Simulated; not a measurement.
# interstitial Ti in Si: molecular dynamics, part 3 of 3

The plan is to see whether the interstitial stays in its void or moves on. The start is relaxed first. Runs: 150 steps of 2 fs under a Nosé-Hoover thermostat at 1200 K; 140 steps of 18 fs at constant energy, with velocities drawn for 1680 K. The host cell (diamond) has 16 atoms; the extra atom is the last.

DFT PBE, plane waves, PAW, scalar-relativistic, no spin polarisation. Earlier steps stand in the parts before.

### Step 9. Snapshots as a file

Extended XYZ, with forces in eV/Å:

```xyz
17
Lattice="0.000 5.430 5.430 5.430 0.000 5.430 5.430 5.430 0.000" Properties=species:S:1:pos:R:3:forces:R:3 pbc="T T T" time_fs=36.0 T=2651 dE=7.8324
Si    0.459    0.245    0.036   -0.194   -0.630   -0.569
Si    1.679    1.253    1.977   -4.699    8.835   -4.962
Si    2.718    2.869   -0.089   -4.144   -7.260    8.433
Si    4.120    4.505    1.224    1.542   -1.360   -0.320
Si    2.530   -0.290    2.658    2.971   -5.569    4.497
Si    4.148    1.326    4.212    4.732   -5.279   -4.951
Si    5.368    2.802    2.448   -1.485    1.930    2.895
Si    6.727    4.001    4.340   -3.334    0.876   -2.455
Si   -0.117    2.889    2.522    0.279   -2.254   -0.458
Si    1.509    3.599    3.952   -0.191    2.270    0.418
Si    2.570    5.405    2.495    0.876   -2.472    3.069
Si    3.733    6.760    3.927    1.847    0.014    0.180
Si    3.149    2.627    5.235   -5.480    3.605    4.470
Si    3.878    4.202    6.641    1.963    0.096   -0.734
Si    5.385    5.601    5.381   -0.558    0.344    0.155
Si    6.660    6.734    7.071   -0.761    1.115   -4.210
Ti    9.348    9.365    9.665    6.636    5.740   -5.459
17
Lattice="0.000 5.430 5.430 5.430 0.000 5.430 5.430 5.430 0.000" Properties=species:S:1:pos:R:3:forces:R:3 pbc="T T T" time_fs=72.0 T=171314 dE=75.4256
Si    0.847    0.177    0.050    4.830   11.166    4.839
Si    0.199    1.238    3.252   12.126   -3.030   -5.011
Si    3.961    2.754   -0.921   -0.742   89.541   44.579
Si    4.052    4.281    1.035   -0.874    0.619    1.128
Si    1.151   -1.420    2.250    6.722    3.067   -8.607
Si    5.283    1.018    2.877  -25.052  -17.994   15.076
Si    4.990    2.910    2.743   -8.037    3.975    0.765
Si    6.159    4.153    4.161    3.098   -2.378    6.687
Si   -0.981    2.714    2.879    4.490   12.784  -26.525
Si    1.145    4.056    3.592   17.114   -1.321  -21.703
Si    2.644    5.250    2.739    4.086    1.278   -2.301
Si    3.843    7.011    4.160  -23.663  -84.450  -20.097
Si    2.553    3.465    5.594   -0.572   -0.375    0.552
Si    4.505    4.311    6.567   -0.453    0.305    0.282
Si    4.693    5.501    4.511    0.740  -14.278    7.484
Si    6.607    6.929    7.566   26.672    9.368  -15.295
Ti   11.029    9.472   10.238  -20.484   -8.275   18.148
17
Lattice="0.000 5.430 5.430 5.430 0.000 5.430 5.430 5.430 0.000" Properties=species:S:1:pos:R:3:forces:R:3 pbc="T T T" time_fs=108.0 T=19780328 dE=536.5964
Si    2.315    2.520    1.207   45.618  -25.648   96.029
Si    0.413    0.111    4.729   -0.757    1.047   -0.258
Si    5.257   19.735    8.068  -80.703  -21.609  -51.166
Si   17.128    3.709    3.283   -7.901  103.004  -45.932
Si   -0.855   13.028  -19.753    0.453   -1.940   -0.573
Si    0.830   -2.534    4.612 -166.910  -56.203  115.584
Si    1.482    3.125   -1.482  201.825  -23.901  -65.203
Si    7.252    2.803    5.604   -1.157   19.271  -40.939
Si  -12.182    8.065   -6.111   -3.484   -0.130    0.964
Si  -10.640    4.995   -4.851   -9.616    3.439    9.284
Si    3.164    6.225    3.294    0.455   -0.040    0.192
Si    5.394   -9.972    4.151  121.418  522.381 -926.166
Si    1.680    4.045    5.815   13.534   -9.280   -4.183
Si   16.203   11.528   15.398 -104.927 -511.193  913.945
Si    4.107   -1.206    2.496   15.823    2.785    1.494
Si   13.196    4.192    7.866   -1.820    4.802   -6.376
Ti    9.215    0.071   21.225  -21.850   -6.786    3.303
17
Lattice="0.000 5.430 5.430 5.430 0.000 5.430 5.430 5.430 0.000" Properties=species:S:1:pos:R:3:forces:R:3 pbc="T T T" time_fs=162.0 T=1194980198 dE=1808.1017
Si   43.389    2.763   20.086    6.671   10.394   -1.875
Si   36.642   37.304  -18.847    0.394   -0.162   -0.154
Si  -15.356   35.619    1.418  -48.236  -93.691  -11.543
Si   50.710   79.171   36.145 -120.243   60.566  -57.637
Si  -12.320   28.931  -93.679  -14.585  -10.043    2.861
Si  -73.110  -35.166   45.350   11.150   -4.650   -4.141
Si   55.783  -13.625  -43.603   11.188    3.039  -19.674
Si   11.985    6.554    2.742    0.390   -3.737   -0.977
Si  -37.923   44.752   -0.148  -27.662    6.098   -4.866
Si  -51.574    8.164  -17.715   -6.713  -49.392 -275.180
Si   -7.868    8.145    4.707  133.843  -10.372  343.819
Si   52.330  136.545 -291.128 3381.059 -3580.955 -6612.677
Si   28.657  -37.459  -48.681   22.393  -14.359    5.734
Si   12.570 -139.630  350.022 -534.038 -638.654 1345.291
Si  -30.744  -20.019    2.185  523.276  643.096 -1346.129
Si   14.251   -4.563    7.656 -3371.275 3575.738 6613.303
Ti   -4.092  -39.310   66.883   32.389  107.085   23.844
17
Lattice="0.000 5.430 5.430 5.430 0.000 5.430 5.430 5.430 0.000" Properties=species:S:1:pos:R:3:forces:R:3 pbc="T T T" time_fs=198.0 T=4236840369 dE=218.0539
Si   88.115    1.450   18.536   51.120    1.672    1.018
Si  118.393   95.072  -81.355   -0.255    1.550    2.863
Si  -39.029   25.235   -7.370   -1.097   -1.254   -3.868
Si   65.232  157.969   58.024    7.661   -2.746    3.065
Si  -33.747  -21.367 -145.607  -14.716   -1.720   -5.659
Si -109.951  -13.503   54.029   44.095  -14.915  -23.754
Si   77.141  -29.886  -75.193   -9.517   -1.984    2.788
Si   15.067    8.987    3.099    0.231    0.436   -2.827
Si  -52.230   76.428   19.791   10.502   -7.559    7.746
Si -100.303   -7.706  -81.025  -33.874   15.586   22.860
Si   -0.858    6.045   81.081   89.413  135.038   52.183
Si  831.953 -567.730 -1950.147   -0.282    1.587   -0.472
Si   60.010  -80.938 -101.092  -35.508  -46.348  -23.722
Si -110.072 -380.264  879.112 -106.128 -135.026  -29.701
Si   21.602  124.677 -283.426 -141.222 -224.087 -237.791
Si -742.813  795.654 1479.168   -5.535   54.722   -1.899
Ti  -10.597  -70.192  119.034  145.112  225.050  237.171
17
Lattice="0.000 5.430 5.430 5.430 0.000 5.430 5.430 5.430 0.000" Properties=species:S:1:pos:R:3:forces:R:3 pbc="T T T" time_fs=234.0 T=4465245658 dE=589.4235
Si  147.812   -1.796   13.585  -15.072   -2.536  -14.258
Si  210.160  135.884 -160.857  105.875 -217.768   62.448
Si  -61.056   16.028  -16.545   18.255   23.032   -6.005
Si  102.578  230.261   58.553  203.775   91.747  325.897
Si  -68.040 -117.724 -196.487  162.608  -57.712  442.987
Si -130.125   49.357   49.250   13.710   -7.220  -11.464
Si   75.629  -56.216  -94.614    5.942   20.898  -12.441
Si  -35.602    3.855  -23.241    6.023    2.855    3.551
Si  -24.714   62.520   64.286  162.544  366.759  -61.338
Si -175.987  -11.853 -122.312    0.200    0.356   -0.269
Si   23.871   18.435  156.703 -161.865 -366.277   61.757
Si 1622.560 -1274.896 -3614.959  144.485  101.103  -49.979
Si   83.770 -133.937 -159.089 -168.207   51.621 -441.000
Si -257.494 -647.661 1406.490  -12.244  -21.356   21.732
Si   62.853  255.395 -610.470  -47.621   -1.703   81.699
Si -1522.422 1613.546 2971.833 -214.188  129.579  -86.137
Ti    9.772  -41.486  204.403 -204.223 -113.379 -317.180
```

Reading of run 2. The run blows up, reaching 4465245658 K, so it describes no real motion.

### Step 10. What came out

The summary covers parts 1 to 3.

```
                                     quantity                                             value
                      relaxation of the start                           2 moves, 0.373 eV lower
                                run 1: length                                 150 steps of 2 fs
      run 1: temperature, first and last step                                   1200 and 1227 K
              run 1: temperature, second half                    mean 918 K, from 769 to 1227 K
         run 1: potential energy, second half          +124 meV/atom from this run's first step
run 1: largest change of the conserved energy                                     0.62 meV/atom
 run 1: mean square displacement, second half                             Si 0.066, Ti 0.035 Å²
                                run 2: length                      13 steps of 18 fs, cut short
      run 2: temperature, first and last step                             1680 and 4465245658 K
              run 2: temperature, second half  mean 2655619809 K, from 69769771 to 4465245658 K
         run 2: potential energy, second half        +35583 meV/atom from this run's first step
    run 2: largest change of the total energy                             543260490.21 meV/atom
```

Mean temperatures of the second halves: 918 K, none that means anything (unstable run). In the last run: the run blows up, reaching 4465245658 K, so it describes no real motion. The run was cut short, and these figures cover the steps done. Averages from a run of 234 fs with 17 atoms are rough.

Run times: 3 timed runs behind this (inputs of 17 atoms; 1 unconverged or failed) lasted 29 s to 46 min of wall time each, on one thread of Arm Neoverse V1. For example: PBE relaxation, 29 s; PBE dynamics run, 15 min. Launch command: `dft run input.yaml --threads 1 --pin off --max-ram 3072MiB --backend cpu --events-out ev --progress --plain --runs-dir out`. The times give a sense of scale, and aren't a controlled comparison. The machines were shared, so the times are rough. The program was a development build.
